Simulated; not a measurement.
# KBe2: structure types compared

2 trial structures of KBe2 are relaxed, then compared.

Method: DFT PBE, scalar-relativistic, plane waves, PAW.

## 1. The starting structure

Symmetry: P4_2/mnm, No. 136, tetragonal system. The conventional cell has a = 5.551 Å, b = 5.551 Å, c = 3.575 Å, α = 90.00°, β = 90.00°, γ = 90.00°. Around K (site symmetry mmm) lie 6 Be at 2.35 to 2.40 Å. Around Be (site symmetry m2m) lie 3 K at 2.35 to 2.40 Å.

Coordinates:

```
CELL_PARAMETERS angstrom
5.55065 0.00000 0.00000
0.00000 5.55065 0.00000
0.00000 0.00000 3.57518
ATOMIC_POSITIONS crystal
K 0.00000 0.00000 0.00000
K 0.50000 0.50000 0.50000
Be 0.30600 0.30600 0.00000
Be 0.19400 0.80600 0.50000
Be 0.69400 0.69400 0.00000
Be 0.80600 0.19400 0.50000
```

This is candidate A: rutile type (P4_2/mnm, No. 136).

## 2. Probe: one point at the start (candidate A)

input.yaml

```yaml
crystal:
  lattice:
    - [5.5506470062, 0.0, 0.0]
    - [0.0, 5.5506470062, 0.0]
    - [0.0, 0.0, 3.5751772946]
  atoms:
    - { symbol: K, position: [0.0, 0.0, 0.0] }
    - { symbol: K, position: [0.5, 0.5, 0.5] }
    - { symbol: Be, position: [0.306, 0.306, 0.0] }
    - { symbol: Be, position: [0.194, 0.806, 0.5] }
    - { symbol: Be, position: [0.694, 0.694, 0.0] }
    - { symbol: Be, position: [0.806, 0.194, 0.5] }
basis:
  ecutwfc: 420
kpoints:
  mp_grid: { grid: [4, 4, 6] }
hamiltonian:
  xc: pbe
scf:
  occupations: { method: gaussian, width: 0.1 }
  lower_state_search: "off"
output:
  forces: true
  stress: true
  eigenvalues: true
```

The run is started by

```sh
dft run input.yaml --threads 1 --pin off --max-ram 2560MiB --backend cpu --events-out ev --progress --plain --runs-dir out
```

The log of the run, cut to the lines that bear on the results:

```text
Warning: RAYON_NUM_THREADS=1 ignored (pool sized by the plan → 1); use --threads N
[...]
Pseudopotentials: kind: paw
Pseudopotential: K, paw, valence charge 9, recommended cutoff 420 eV (normal), K.paw
Pseudopotential: Be, paw, valence charge 2, recommended cutoff 420 eV (normal), Be.paw
Functional definition: PBE
[...]
Crystal: 6 atoms, lattice volume = 110.150 Å³
Basis set: ecut = 420 eV, 2127 PW (Γ), exchange–correlation on 80×80×48 points (8 copies of the dense FFT grid, shifted against one another)
Bands: 19, of which v1, the nominal top of the filled ones, is band 13 counted from 1 (12 counted from 0)
Symmetry: 16 space group operations
Space group: P42/mnm (ITA 136), of the structure as read, at distance tolerance 4.8e-5 Å
[...]
  atom   1  K      0.00000000    -0.00000000     0.00000000
  atom   2  K      0.00000000     0.00000000     0.00000000
  atom   3  Be    -0.64951651    -0.64951651     0.00000000
  atom   4  Be     0.64951651    -0.64951651     0.00000000
  atom   5  Be     0.64951651     0.64951651     0.00000000
  atom   6  Be    -0.64951651     0.64951651     0.00000000
[...]
--- Stress (GPa, compression-positive) ---
       16.028926       0.000000       0.000000
        0.000000      16.028926       0.000000
        0.000000       0.000000      31.616536
  P = ⅓ Tr σ = 21.2248 GPa (212.248 kbar)
--- Band table (eV; the first three rows and the last of 24) ---
  k-point 0: bands = ["-25.9062", "-25.8872", "-9.8007", "-9.8007", "-9.6134", "-9.6134", "-9.5637", "-9.4840", "-0.1888", "3.0704", "3.3290", "4.5840", "4.5840", "4.8271", "5.3383", "7.2497", "7.2497", "7.5732", "7.5732"]
[...]
```

Run time: 3.1 s. Hardware: 1 thread of Arm Neoverse V1, shared host; peak memory 0.33 GiB.

The probe gives pressure 21.2 GPa, largest force 0.92 eV/Å, gap on this mesh none (metal). With stress or forces this large, a rough relaxation on a coarse mesh goes ahead of the careful one.

(Part 1 of 4 ends here.)
